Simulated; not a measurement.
**Molecular dynamics of Ba8Na3Re4O24**

Input:

```yaml
accuracy: low
crystal:
  lattice:
    - [8.589732, 0.0, 0.0]
    - [0.0, 8.589732, 0.0]
    - [0.0, 0.0, 8.589732]
  atoms:
    - { symbol: Na, position: [0.0, 0.0, 0.0] }
    - { symbol: Ba, position: [0.75, 0.75, 0.75] }
    - { symbol: Ba, position: [0.25, 0.25, 0.25] }
    - { symbol: Re, position: [0.5, 0.5, 0.5] }
    - { symbol: O, position: [0.5, 0.5, 0.72606] }
    - { symbol: O, position: [0.5, 0.72606, 0.5] }
    - { symbol: O, position: [0.5, 0.27394, 0.5] }
    - { symbol: O, position: [0.27394, 0.5, 0.5] }
    - { symbol: O, position: [0.5, 0.5, 0.27394] }
    - { symbol: O, position: [0.72606, 0.5, 0.5] }
    - { symbol: Na, position: [0.5, 0.5, 0.0] }
    - { symbol: Ba, position: [0.25, 0.25, 0.75] }
    - { symbol: Ba, position: [0.75, 0.75, 0.25] }
    - { symbol: Re, position: [0.0, 0.0, 0.5] }
    - { symbol: O, position: [0.0, 0.0, 0.72606] }
    - { symbol: O, position: [0.0, 0.22606, 0.5] }
    - { symbol: O, position: [0.0, 0.77394, 0.5] }
    - { symbol: O, position: [0.77394, 0.0, 0.5] }
    - { symbol: O, position: [0.0, 0.0, 0.27394] }
    - { symbol: O, position: [0.22606, 0.0, 0.5] }
    - { symbol: Na, position: [0.5, 0.0, 0.5] }
    - { symbol: Ba, position: [0.25, 0.75, 0.25] }
    - { symbol: Ba, position: [0.75, 0.25, 0.75] }
    - { symbol: Re, position: [0.0, 0.5, 0.0] }
    - { symbol: O, position: [0.0, 0.5, 0.22606] }
    - { symbol: O, position: [0.0, 0.72606, 0.0] }
    - { symbol: O, position: [0.0, 0.27394, 0.0] }
    - { symbol: O, position: [0.77394, 0.5, 0.0] }
    - { symbol: O, position: [0.0, 0.5, 0.77394] }
    - { symbol: O, position: [0.22606, 0.5, 0.0] }
    - { symbol: Ba, position: [0.75, 0.25, 0.25] }
    - { symbol: Ba, position: [0.25, 0.75, 0.75] }
    - { symbol: Re, position: [0.5, 0.0, 0.0] }
    - { symbol: O, position: [0.5, 0.0, 0.22606] }
    - { symbol: O, position: [0.5, 0.22606, 0.0] }
    - { symbol: O, position: [0.5, 0.77394, 0.0] }
    - { symbol: O, position: [0.27394, 0.0, 0.0] }
    - { symbol: O, position: [0.5, 0.0, 0.77394] }
    - { symbol: O, position: [0.72606, 0.0, 0.0] }
basis:
  ecutwfc: 500.0
kpoints:
  mp_grid: { grid: [1, 1, 1] }
hamiltonian:
  xc: r2scan
scf:
  occupations: { method: fermi_dirac, width: 0.05 }
  lower_state_search: "off"
md:
  timestep: 1
  n_steps: 130
  ensemble: nvt_langevin
  temperature: 500.0
  initial_velocities: maxwell_boltzmann
  seed: 664527
  friction: 0.02
```

Run as:

```bash
$ dft run input.yaml --threads 4 --pin off --max-ram 10240MiB --backend cpu --events-out ev --progress --plain --runs-dir out
```

It starts from an unrelaxed structure (largest force component 2.55 eV/Å).

Output, in part (step lines):

```
md step     0: t =     0.00 fs  T =   487.2 K  F+E_penalty+E_count = -109381.63014553 eV  E_kin = 2.455940 eV  (15 SCF iters)
md step     1: t =     1.00 fs  T =   480.8 K  F+E_penalty+E_count = -109381.64530875 eV  E_kin = 2.423858 eV  (12 SCF iters)
md step     2: t =     2.00 fs  T =   473.0 K  F+E_penalty+E_count = -109381.69446113 eV  E_kin = 2.384440 eV  (12 SCF iters)
md step     3: t =     3.00 fs  T =   478.1 K  F+E_penalty+E_count = -109381.76635051 eV  E_kin = 2.410056 eV  (12 SCF iters)
md step     4: t =     4.00 fs  T =   493.7 K  F+E_penalty+E_count = -109381.85845362 eV  E_kin = 2.488951 eV  (13 SCF iters)
md step     5: t =     5.00 fs  T =   497.3 K  F+E_penalty+E_count = -109381.96713162 eV  E_kin = 2.507022 eV  (9 SCF iters)
md step     6: t =     6.00 fs  T =   509.0 K  F+E_penalty+E_count = -109382.08117055 eV  E_kin = 2.565755 eV  (8 SCF iters)
md step     7: t =     7.00 fs  T =   584.2 K  F+E_penalty+E_count = -109382.19066738 eV  E_kin = 2.945160 eV  (10 SCF iters)
[... lines left out ...]
```

The steps, from the saved trajectory:

```
time (fs)  T (K)  potential energy less start (eV)
      0.0    487                             0.000
      4.0    494                            -0.228
      8.0    605                            -0.654
     12.0    593                            -0.637
     16.0    477                            -0.020
     20.0    447                             0.383
     24.0    492                             0.172
     28.0    582                            -0.305
     32.0    603                            -0.378
     36.0    536                            -0.070
     40.0    460                             0.231
     44.0    424                             0.292
     48.0    482                             0.064
     52.0    481                            -0.197
     56.0    416                            -0.274
     60.0    392                            -0.197
     64.0    416                            -0.096
     68.0    437                            -0.054
     72.0    424                            -0.063
     76.0    406                            -0.091
     80.0    418                            -0.035
     84.0    454                            -0.008
     88.0    434                            -0.061
     92.0    445                            -0.119
     96.0    432                            -0.109
    100.0    444                             0.049
    104.0    487                             0.044
    108.0    515                            -0.098
    112.0    535                            -0.170
    116.0    497                            -0.073
    120.0    459                             0.027
    124.0    451                             0.035
    128.0    486                            -0.120
```

All steps were run. A run of 0.13 ps of so small a system gives no equilibrium averages. Limits of this set-up: coarse k mesh, odd electron count without spin, low accuracy level.

Mean squared displacements from the first frame to the last, about the centre of mass: Na 0.04 Å², Ba 0.02 Å², Re 0.02 Å², O 0.11 Å².

Last frame:

```xyz
39
Lattice="8.5897 0.0000 0.0000 0.0000 8.5897 0.0000 0.0000 0.0000 8.5897" Properties=species:S:1:pos:R:3
Na 0.227 0.091 -0.002
Ba 6.421 6.421 6.364
Ba 2.161 2.213 2.175
Re 4.159 4.295 4.227
O 4.179 4.720 6.086
O 4.285 6.177 3.904
O 4.057 2.320 4.425
O 2.274 4.219 4.453
O 4.041 4.257 2.410
O 6.000 4.020 4.356
Na 4.295 4.438 -0.131
Ba 2.184 2.220 6.474
Ba 6.391 6.550 2.128
Re 0.013 0.015 4.115
O 0.002 -0.087 6.044
O 0.211 1.903 4.475
O -0.126 6.808 4.082
O 6.713 0.317 3.904
O 0.205 0.259 2.278
O 1.978 -0.167 3.991
Na 4.479 0.084 4.137
Ba 2.165 6.501 2.189
Ba 6.563 2.152 6.327
Re 0.021 4.460 0.076
O -0.496 4.239 1.849
O 0.082 6.261 0.213
O -0.224 2.579 -0.271
O 6.530 4.574 0.056
O -0.163 4.709 6.790
O 1.807 4.215 0.266
Ba 6.371 2.122 1.871
Ba 2.156 6.506 6.120
Re 4.213 -0.007 -0.013
O 4.217 0.396 1.795
O 4.306 1.986 -0.263
O 4.060 6.778 0.350
O 2.312 0.069 -0.101
O 4.234 -0.394 6.703
O 6.095 0.008 -0.076
```

Time of the run: 30 min on 4 threads of Arm Neoverse V1, with other jobs on the host, peak memory 1.3 GiB.
